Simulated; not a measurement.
# C₅H₁₀O₂: geometry at several levels

The task, for C₅H₁₀O₂: geometry at several levels.

Computed with an electronic-structure code (the levels named in each step, unless a step's input says otherwise).

**1. The starting structure**

Bond lengths (14 of 16 bonds, heavy atoms first): C1–C2 1.524 Å, C2–C3 1.528 Å, C3–C4 1.511 Å, C4–O5 1.202 Å, C4–O6 1.341 Å, O6–C7 1.421 Å, C1–H8 1.088 Å, C1–H9 1.087 Å, C1–H10 1.087 Å, C2–H11 1.092 Å, C2–H12 1.091 Å, C3–H13 1.093 Å, C3–H14 1.090 Å, C7–H15 1.092 Å. Angles (14 of 28 angles, heavy atoms first): C1–C2–C3 111.7°, C2–C3–C4 111.7°, C3–C4–O5 125.7°, C3–C4–O6 110.8°, O5–C4–O6 123.5°, C4–O6–C7 116.6°, C1–C2–H11 109.6°, C1–C2–H12 109.5°, C3–C2–H11 109.1°, C3–C2–H12 108.5°, C2–C1–H8 110.7°, C2–C1–H9 110.4°, C2–C1–H10 110.4°, C2–C3–H13 109.8°.

As a file:

```xyz
17

C    -2.1785    1.2493   -0.6804
C    -2.1030   -0.2096   -0.2473
C    -0.7576   -0.8385   -0.6087
C     0.3621   -0.2948    0.2489
O     0.2696    0.0240    1.4040
O     1.5090   -0.2405   -0.4440
C     2.6591    0.2027    0.2637
H    -2.0599    1.3365   -1.7587
H    -3.1395    1.6772   -0.4050
H    -1.3953    1.8288   -0.1972
H    -2.9031   -0.7759   -0.7275
H    -2.2369   -0.2756    0.8334
H    -0.7931   -1.9167   -0.4307
H    -0.5081   -0.6751   -1.6573
H     2.6242    1.2854    0.4018
H     2.7061   -0.2758    1.2437
H     3.5187   -0.0732   -0.3420
```

**2. A rough first relaxation, PBE-D4/def2-SVP**

This run stands in another session on the same molecule. It ended at:

```xyz
17

C    -2.2795    1.2525   -0.6655
C    -2.1124   -0.2126   -0.2573
C    -0.7421   -0.7919   -0.6166
C     0.3902   -0.1887    0.1938
O     0.2735    0.3837    1.2614
O     1.5878   -0.3900   -0.4156
C     2.7276    0.1004    0.2993
H    -2.1453    1.3872   -1.7597
H    -3.2879    1.6314   -0.4036
H    -1.5382    1.8951   -0.1486
H    -2.8965   -0.8337   -0.7396
H    -2.2570   -0.3118    0.8390
H    -0.7162   -1.8876   -0.4239
H    -0.5069   -0.6752   -1.6954
H     2.6345    1.1877    0.4965
H     2.8380   -0.4165    1.2748
H     3.6043   -0.1018   -0.3420
```

**3. Relaxation, HF/STO-3G**

File input.yaml:

```yaml
crystal:
  periodic: [false, false, false]
  atoms:
    - { symbol: C, position_ang: [-2.27946909, 1.2524897, -0.665474] }
    - { symbol: C, position_ang: [-2.11237654, -0.2125778, -0.25729673] }
    - { symbol: C, position_ang: [-0.74206287, -0.79186957, -0.61664165] }
    - { symbol: C, position_ang: [0.39022713, -0.18866512, 0.19379701] }
    - { symbol: O, position_ang: [0.2735309, 0.38372181, 1.26137226] }
    - { symbol: O, position_ang: [1.5878026, -0.38996393, -0.41557195] }
    - { symbol: C, position_ang: [2.72755952, 0.10037572, 0.29927364] }
    - { symbol: H, position_ang: [-2.145317, 1.38720313, -1.75969361] }
    - { symbol: H, position_ang: [-3.287912, 1.63141517, -0.40363119] }
    - { symbol: H, position_ang: [-1.5382255, 1.89511722, -0.14862461] }
    - { symbol: H, position_ang: [-2.89645245, -0.83369463, -0.73963313] }
    - { symbol: H, position_ang: [-2.25699341, -0.31180612, 0.83902679] }
    - { symbol: H, position_ang: [-0.71622917, -1.8876392, -0.42393193] }
    - { symbol: H, position_ang: [-0.50685431, -0.675225, -1.69540344] }
    - { symbol: H, position_ang: [2.63452247, 1.1877008, 0.49647412] }
    - { symbol: H, position_ang: [2.83798616, -0.41645422, 1.27477366] }
    - { symbol: H, position_ang: [3.60426357, -0.10176794, -0.34204524] }
basis:
  gaussian: { orbitals: STO-3G }
hamiltonian:
  xc: hf
relax:
  f_tol: 0.004
  max_steps: 150
```

Started as:

```
> dft run input.yaml --threads 4 --pin off --max-ram 10240MiB --backend cpu --events-out ev --progress --plain --runs-dir out
```

The program printed:

```text
Warning: RAYON_NUM_THREADS=4 ignored (pool sized by the plan → 4); use --threads N
The last accepted step is kept in <dir> (removed where the run ends without a failure and the disk answers)
Engine: dft, aarch64-unknown-linux-gnu
Functional definition: HF
  exchange = exact_x
  correlation = 0
702 factors; integrals over basis functions are off by at most 1.3e-5 eV
mean field evaluation 1: about -9261.2261 eV, gradient 3.9e1 eV
mean field evaluation 2: about -9261.5436 eV, gradient 3.9e1 eV
mean field evaluation 4: about -9266.6308 eV, gradient 3.5e0 eV
mean field evaluation 8: about -9266.7083 eV, gradient 3.1e-2 eV
mean field -9266.70401421 eV, -340.5450913246 hartree, gradient 8.0e-5 eV, S^2 0.000000; 0 other end points of the search recorded, 0 dependent functions left out
the calculation of the forces begins
reference -9266.70401421 eV, -340.5450913246 hartree; 28, 28 occupied and 17, 17 virtual orbitals, 702 factors
relax step   1: F+E_penalty+E_count = -9266.70401421 eV  Δ(F+E_penalty+E_count) = +0.000e0 eV  max|allowed force component| = 1.681e0 eV/Å  Δτ_max = 0.0000 Å  (27 SCF iters, accepted)
these checks for a lower state are left out or cut short: starts, cluster_reference, orbital_swaps, neighbouring_geometries, increment
702 factors; integrals over basis functions are off by at most 1.4e-5 eV
mean field evaluation 16: about -9266.8662 eV, gradient 4.5e-4 eV
mean field -9266.86618252 eV, -340.5510509000 hartree, gradient 2.2e-5 eV, S^2 0.000000; 0 other end points of the search recorded, 0 dependent functions left out
the calculation of the forces begins
reference -9266.86618252 eV, -340.5510509000 hartree; 28, 28 occupied and 17, 17 virtual orbitals, 702 factors
relax step   2: F+E_penalty+E_count = -9266.86618252 eV  Δ(F+E_penalty+E_count) = -1.622e-1 eV  max|allowed force component| = 6.245e-1 eV/Å  Δτ_max = 0.0478 Å  (29 SCF iters, accepted)
these checks for a lower state are left out or cut short: starts, cluster_reference, orbital_swaps, neighbouring_geometries, increment
702 factors; integrals over basis functions are off by at most 1.4e-5 eV
mean field -9266.87243868 eV, -340.5512808097 hartree, gradient 2.1e-5 eV, S^2 0.000000; 0 other end points of the search recorded, 0 dependent functions left out
the calculation of the forces begins
reference -9266.87243868 eV, -340.5512808097 hartree; 28, 28 occupied and 17, 17 virtual orbitals, 702 factors
relax step   3: F+E_penalty+E_count = -9266.87243868 eV  Δ(F+E_penalty+E_count) = -6.256e-3 eV  max|allowed force component| = 1.162e-1 eV/Å  Δτ_max = 0.0187 Å  (28 SCF iters, accepted)
these checks for a lower state are left out or cut short: starts, cluster_reference, orbital_swaps, neighbouring_geometries, increment
702 factors; integrals over basis functions are off by at most 1.4e-5 eV
mean field evaluation 32: about -9266.8729 eV, gradient 2.2e-5 eV
mean field -9266.87293964 eV, -340.5512992198 hartree, gradient 2.2e-5 eV, S^2 0.000000; 0 other end points of the search recorded, 0 dependent functions left out
the calculation of the forces begins
reference -9266.87293964 eV, -340.5512992198 hartree; 28, 28 occupied and 17, 17 virtual orbitals, 702 factors
relax step   4: F+E_penalty+E_count = -9266.87293964 eV  Δ(F+E_penalty+E_count) = -5.010e-4 eV  max|allowed force component| = 1.582e-1 eV/Å  Δτ_max = 0.0189 Å  (29 SCF iters, accepted)
these checks for a lower state are left out or cut short: starts, cluster_reference, orbital_swaps, neighbouring_geometries, increment
702 factors; integrals over basis functions are off by at most 1.4e-5 eV
mean field -9266.87347817 eV, -340.5513190102 hartree, gradient 2.1e-5 eV, S^2 0.000000; 0 other end points of the search recorded, 0 dependent functions left out
the calculation of the forces begins
reference -9266.87347817 eV, -340.5513190102 hartree; 28, 28 occupied and 17, 17 virtual orbitals, 702 factors
relax step   5: F+E_penalty+E_count = -9266.87347817 eV  Δ(F+E_penalty+E_count) = -5.385e-4 eV  max|allowed force component| = 1.894e-2 eV/Å  Δτ_max = 0.0055 Å  (29 SCF iters, accepted)
these checks for a lower state are left out or cut short: starts, cluster_reference, orbital_swaps, neighbouring_geometries, increment
702 factors; integrals over basis functions are off by at most 1.4e-5 eV
mean field -9266.87361385 eV, -340.5513239964 hartree, gradient 2.1e-5 eV, S^2 0.000000; 0 other end points of the search recorded, 0 dependent functions left out
the calculation of the forces begins
reference -9266.87361385 eV, -340.5513239964 hartree; 28, 28 occupied and 17, 17 virtual orbitals, 702 factors
relax step   6: F+E_penalty+E_count = -9266.87361385 eV  Δ(F+E_penalty+E_count) = -1.357e-4 eV  max|allowed force component| = 9.530e-3 eV/Å  Δτ_max = 0.0071 Å  (30 SCF iters, accepted)
these checks for a lower state are left out or cut short: starts, cluster_reference, orbital_swaps, neighbouring_geometries, increment
702 factors; integrals over basis functions are off by at most 1.4e-5 eV
mean field -9266.87400661 eV, -340.5513384300 hartree, gradient 2.6e-5 eV, S^2 0.000000; 0 other end points of the search recorded, 0 dependent functions left out
the calculation of the forces begins
reference -9266.87400661 eV, -340.5513384300 hartree; 28, 28 occupied and 17, 17 virtual orbitals, 702 factors
relax step   7: F+E_penalty+E_count = -9266.87400661 eV  Δ(F+E_penalty+E_count) = -3.928e-4 eV  max|allowed force component| = 5.158e-2 eV/Å  Δτ_max = 0.0375 Å  (29 SCF iters, accepted)
these checks for a lower state are left out or cut short: starts, cluster_reference, orbital_swaps, neighbouring_geometries, increment
702 factors; integrals over basis functions are off by at most 1.4e-5 eV
mean field -9266.87423849 eV, -340.5513469514 hartree, gradient 2.3e-5 eV, S^2 0.000000; 0 other end points of the search recorded, 0 dependent functions left out
the calculation of the forces begins
reference -9266.87423849 eV, -340.5513469514 hartree; 28, 28 occupied and 17, 17 virtual orbitals, 702 factors
relax step   8: F+E_penalty+E_count = -9266.87423849 eV  Δ(F+E_penalty+E_count) = -2.319e-4 eV  max|allowed force component| = 5.208e-2 eV/Å  Δτ_max = 0.0283 Å  (29 SCF iters, accepted)
these checks for a lower state are left out or cut short: starts, cluster_reference, orbital_swaps, neighbouring_geometries, increment
702 factors; integrals over basis functions are off by at most 1.4e-5 eV
mean field evaluation 64: about -9266.8745 eV, gradient 2.4e-4 eV
mean field -9266.87454238 eV, -340.5513581192 hartree, gradient 2.5e-5 eV, S^2 0.000000; 0 other end points of the search recorded, 0 dependent functions left out
the calculation of the forces begins
reference -9266.87454238 eV, -340.5513581192 hartree; 28, 28 occupied and 17, 17 virtual orbitals, 702 factors
relax step   9: F+E_penalty+E_count = -9266.87454238 eV  Δ(F+E_penalty+E_count) = -3.039e-4 eV  max|allowed force component| = 7.339e-2 eV/Å  Δτ_max = 0.0331 Å  (29 SCF iters, accepted)
these checks for a lower state are left out or cut short: starts, cluster_reference, orbital_swaps, neighbouring_geometries, increment
702 factors; integrals over basis functions are off by at most 1.4e-5 eV
mean field -9266.87484352 eV, -340.5513691861 hartree, gradient 2.4e-5 eV, S^2 0.000000; 0 other end points of the search recorded, 0 dependent functions left out
the calculation of the forces begins
reference -9266.87484352 eV, -340.5513691861 hartree; 28, 28 occupied and 17, 17 virtual orbitals, 702 factors
relax step  10: F+E_penalty+E_count = -9266.87484352 eV  Δ(F+E_penalty+E_count) = -3.011e-4 eV  max|allowed force component| = 7.535e-2 eV/Å  Δτ_max = 0.0293 Å  (29 SCF iters, accepted)
these checks for a lower state are left out or cut short: starts, cluster_reference, orbital_swaps, neighbouring_geometries, increment
702 factors; integrals over basis functions are off by at most 1.4e-5 eV
mean field -9266.87514674 eV, -340.5513803291 hartree, gradient 1.8e-5 eV, S^2 0.000000; 0 other end points of the search recorded, 0 dependent functions left out
the calculation of the forces begins
reference -9266.87514674 eV, -340.5513803291 hartree; 28, 28 occupied and 17, 17 virtual orbitals, 702 factors
relax step  11: F+E_penalty+E_count = -9266.87514674 eV  Δ(F+E_penalty+E_count) = -3.032e-4 eV  max|allowed force component| = 6.119e-2 eV/Å  Δτ_max = 0.0460 Å  (29 SCF iters, accepted)
these checks for a lower state are left out or cut short: starts, cluster_reference, orbital_swaps, neighbouring_geometries, increment
702 factors; integrals over basis functions are off by at most 1.4e-5 eV
mean field -9266.87451373 eV, -340.5513570665 hartree, gradient 9.4e-6 eV, S^2 0.000000; 0 other end points of the search recorded, 0 dependent functions left out
the calculation of the forces begins
reference -9266.87451373 eV, -340.5513570665 hartree; 28, 28 occupied and 17, 17 virtual orbitals, 702 factors
relax step  12: F+E_penalty+E_count = -9266.87451373 eV  Δ(F+E_penalty+E_count) = +6.330e-4 eV  max|allowed force component| = 1.304e-1 eV/Å  Δτ_max = 0.0408 Å  (31 SCF iters, rejected (line search))
these checks for a lower state are left out or cut short: starts, cluster_reference, orbital_swaps, neighbouring_geometries, increment
702 factors; integrals over basis functions are off by at most 1.4e-5 eV
mean field -9266.87538356 eV, -340.5513890322 hartree, gradient 2.3e-5 eV, S^2 0.000000; 0 other end points of the search recorded, 0 dependent functions left out
the calculation of the forces begins
reference -9266.87538356 eV, -340.5513890322 hartree; 28, 28 occupied and 17, 17 virtual orbitals, 702 factors
relax step  13: F+E_penalty+E_count = -9266.87538356 eV  Δ(F+E_penalty+E_count) = -2.368e-4 eV  max|allowed force component| = 3.802e-2 eV/Å  Δτ_max = 0.0199 Å  (29 SCF iters, accepted)
these checks for a lower state are left out or cut short: starts, cluster_reference, orbital_swaps, neighbouring_geometries, increment
702 factors; integrals over basis functions are off by at most 1.4e-5 eV
mean field evaluation 96: about -9266.5419 eV, gradient 8.3e-1 eV
mean field -9266.87547348 eV, -340.5513923365 hartree, gradient 2.2e-5 eV, S^2 0.000000; 0 other end points of the search recorded, 0 dependent functions left out
the calculation of the forces begins
reference -9266.87547348 eV, -340.5513923365 hartree; 28, 28 occupied and 17, 17 virtual orbitals, 702 factors
relax step  14: F+E_penalty+E_count = -9266.87547348 eV  Δ(F+E_penalty+E_count) = -8.991e-5 eV  max|allowed force component| = 1.994e-2 eV/Å  Δτ_max = 0.0161 Å  (29 SCF iters, accepted)
these checks for a lower state are left out or cut short: starts, cluster_reference, orbital_swaps, neighbouring_geometries, increment
702 factors; integrals over basis functions are off by at most 1.4e-5 eV
mean field -9266.87549970 eV, -340.5513933002 hartree, gradient 2.1e-5 eV, S^2 0.000000; 0 other end points of the search recorded, 0 dependent functions left out
the calculation of the forces begins
reference -9266.87549970 eV, -340.5513933002 hartree; 28, 28 occupied and 17, 17 virtual orbitals, 702 factors
relax step  15: F+E_penalty+E_count = -9266.87549970 eV  Δ(F+E_penalty+E_count) = -2.622e-5 eV  max|allowed force component| = 1.088e-2 eV/Å  Δτ_max = 0.0110 Å  (30 SCF iters, accepted)
these checks for a lower state are left out or cut short: starts, cluster_reference, orbital_swaps, neighbouring_geometries, increment
702 factors; integrals over basis functions are off by at most 1.4e-5 eV
mean field -9266.87550762 eV, -340.5513935913 hartree, gradient 2.1e-5 eV, S^2 0.000000; 0 other end points of the search recorded, 0 dependent functions left out
the calculation of the forces begins
reference -9266.87550762 eV, -340.5513935913 hartree; 28, 28 occupied and 17, 17 virtual orbitals, 702 factors
relax step  16: F+E_penalty+E_count = -9266.87550762 eV  Δ(F+E_penalty+E_count) = -7.920e-6 eV  max|allowed force component| = 4.261e-3 eV/Å  Δτ_max = 0.0072 Å  (30 SCF iters, accepted)
these checks for a lower state are left out or cut short: starts, cluster_reference, orbital_swaps, neighbouring_geometries, increment
702 factors; integrals over basis functions are off by at most 1.4e-5 eV
mean field -9266.87550879 eV, -340.5513936343 hartree, gradient 2.1e-5 eV, S^2 0.000000; 0 other end points of the search recorded, 0 dependent functions left out
the calculation of the forces begins
reference -9266.87550879 eV, -340.5513936343 hartree; 28, 28 occupied and 17, 17 virtual orbitals, 702 factors
relax step  17: F+E_penalty+E_count = -9266.87550879 eV  Δ(F+E_penalty+E_count) = -1.171e-6 eV  max|allowed force component| = 1.117e-3 eV/Å  Δτ_max = 0.0023 Å  (30 SCF iters, accepted)
702 factors; integrals over basis functions are off by at most 1.4e-5 eV
mean field evaluation 128: about -9266.8755 eV, gradient 4.3e-4 eV
mean field -9266.87550879 eV, -340.5513936343 hartree, gradient 2.1e-5 eV, S^2 0.000000; 1 other end points of the search recorded, 0 dependent functions left out
the calculation of the forces begins
reference -9266.87550879 eV, -340.5513936343 hartree; 28, 28 occupied and 17, 17 virtual orbitals, 702 factors
Total energy: -9266.87550879 eV, -340.5513936343 hartree
Atom 0 at    -2.338675     1.246193    -0.629135 Å, force     0.000377    -0.000002    -0.000317 eV/Å
Atom 1 at    -2.120426    -0.231865    -0.251930 Å, force    -0.000254    -0.000160     0.000376 eV/Å
Atom 2 at    -0.732215    -0.764755    -0.668538 Å, force    -0.000279     0.000114    -0.000239 eV/Å
Atom 3 at     0.418252    -0.134848     0.146943 Å, force     0.001074     0.000282    -0.000390 eV/Å
Atom 4 at     0.313523     0.566403     1.133768 Å, force    -0.001084     0.000400     0.001117 eV/Å
Atom 5 at     1.650265    -0.495084    -0.401141 Å, force     0.000661    -0.000068    -0.000506 eV/Å
Atom 6 at     2.754972     0.052991     0.335972 Å, force    -0.000588    -0.000565     0.000005 eV/Å
Atom 7 at    -2.240347     1.388027    -1.701431 Å, force     0.000015     0.000081     0.000055 eV/Å
Atom 8 at    -3.332921     1.566350    -0.332930 Å, force    -0.000185    -0.000078     0.000071 eV/Å
Atom 9 at    -1.613779     1.881366    -0.129865 Å, force     0.000067     0.000097     0.000103 eV/Å
Atom 10 at    -2.881216    -0.842791    -0.734278 Å, force    -0.000090    -0.000087    -0.000098 eV/Å
Atom 11 at    -2.238292    -0.352407     0.823186 Å, force    -0.000034    -0.000071     0.000053 eV/Å
Atom 12 at    -0.687211    -1.843511    -0.523361 Å, force    -0.000180    -0.000185     0.000101 eV/Å
Atom 13 at    -0.545558    -0.574280    -1.723810 Å, force     0.000085    -0.000039    -0.000076 eV/Å
Atom 14 at     2.733311     1.146285     0.347869 Å, force     0.000209     0.000082    -0.000184 eV/Å
Atom 15 at     2.768768    -0.300690     1.370704 Å, force    -0.000041     0.000268    -0.000128 eV/Å
Atom 16 at     3.665549    -0.279025    -0.165251 Å, force     0.000246    -0.000069     0.000056 eV/Å
Dipole moment:     0.020851    -0.098908    -0.134243 e Å
```

Run time: 9.2 s. Hardware: 4 threads of Arm Neoverse V1, shared host; peak memory 0.1 GiB.

Relaxation path:

| step | E - E(step 1) (eV) | largest force component (eV/Å) |
| --- | --- | --- |
| 1 | 0.0000 | 1.6807 |
| 2 | -0.1622 | 0.6245 |
| 3 | -0.1684 | 0.1162 |
| 4 | -0.1689 | 0.1582 |
| 5 | -0.1695 | 0.0189 |
| 6 | -0.1696 | 0.0095 |
| 7 | -0.1700 | 0.0516 |
| 8 | -0.1702 | 0.0521 |
| 9 | -0.1705 | 0.0734 |
| 10 | -0.1708 | 0.0753 |
| 11 | -0.1711 | 0.0612 |
| 12 | -0.1705 | 0.1304 |
| 13 | -0.1714 | 0.0380 |
| 14 | -0.1715 | 0.0199 |
| 15 | -0.1715 | 0.0109 |
| 16 | -0.1715 | 0.0043 |
| 17 | -0.1715 | 0.0011 |

Step 1 is the start. Step 12 was tried and not accepted.

Before: Bond lengths (14 of 16 bonds, heavy atoms first): C1–C2 1.530 Å, C2–C3 1.531 Å, C3–C4 1.517 Å, C4–O5 1.217 Å, C4–O6 1.359 Å, O6–C7 1.432 Å, C1–H8 1.111 Å, C1–H9 1.109 Å, C1–H10 1.109 Å, C2–H11 1.110 Å, C2–H12 1.110 Å, C3–H13 1.113 Å, C3–H14 1.110 Å, C7–H15 1.109 Å. Angles (14 of 28 angles, heavy atoms first): C1–C2–C3 113.4°, C2–C3–C4 113.1°, C3–C4–O5 125.7°, C3–C4–O6 111.1°, O5–C4–O6 123.2°, C4–O6–C7 115.3°, C1–C2–H11 110.0°, C1–C2–H12 109.6°, C3–C2–H11 108.6°, C3–C2–H12 108.3°, C2–C1–H8 111.5°, C2–C1–H9 111.3°, C2–C1–H10 111.0°, C2–C3–H13 110.7°.

After: Bond lengths (14 of 16 bonds, heavy atoms first): C1–C2 1.541 Å, C2–C3 1.544 Å, C3–C4 1.544 Å, C4–O5 1.215 Å, C4–O6 1.396 Å, O6–C7 1.437 Å, C1–H8 1.086 Å, C1–H9 1.086 Å, C1–H10 1.085 Å, C2–H11 1.088 Å, C2–H12 1.088 Å, C3–H13 1.089 Å, C3–H14 1.088 Å, C7–H15 1.094 Å. Angles (14 of 28 angles, heavy atoms first): C1–C2–C3 113.1°, C2–C3–C4 112.7°, C3–C4–O5 126.9°, C3–C4–O6 110.2°, O5–C4–O6 123.0°, C4–O6–C7 112.3°, C1–C2–H11 109.3°, C1–C2–H12 109.4°, C3–C2–H11 108.4°, C3–C2–H12 109.0°, C2–C1–H8 110.7°, C2–C1–H9 110.2°, C2–C1–H10 110.7°, C2–C3–H13 110.1°.

[end of part 1 of 2]
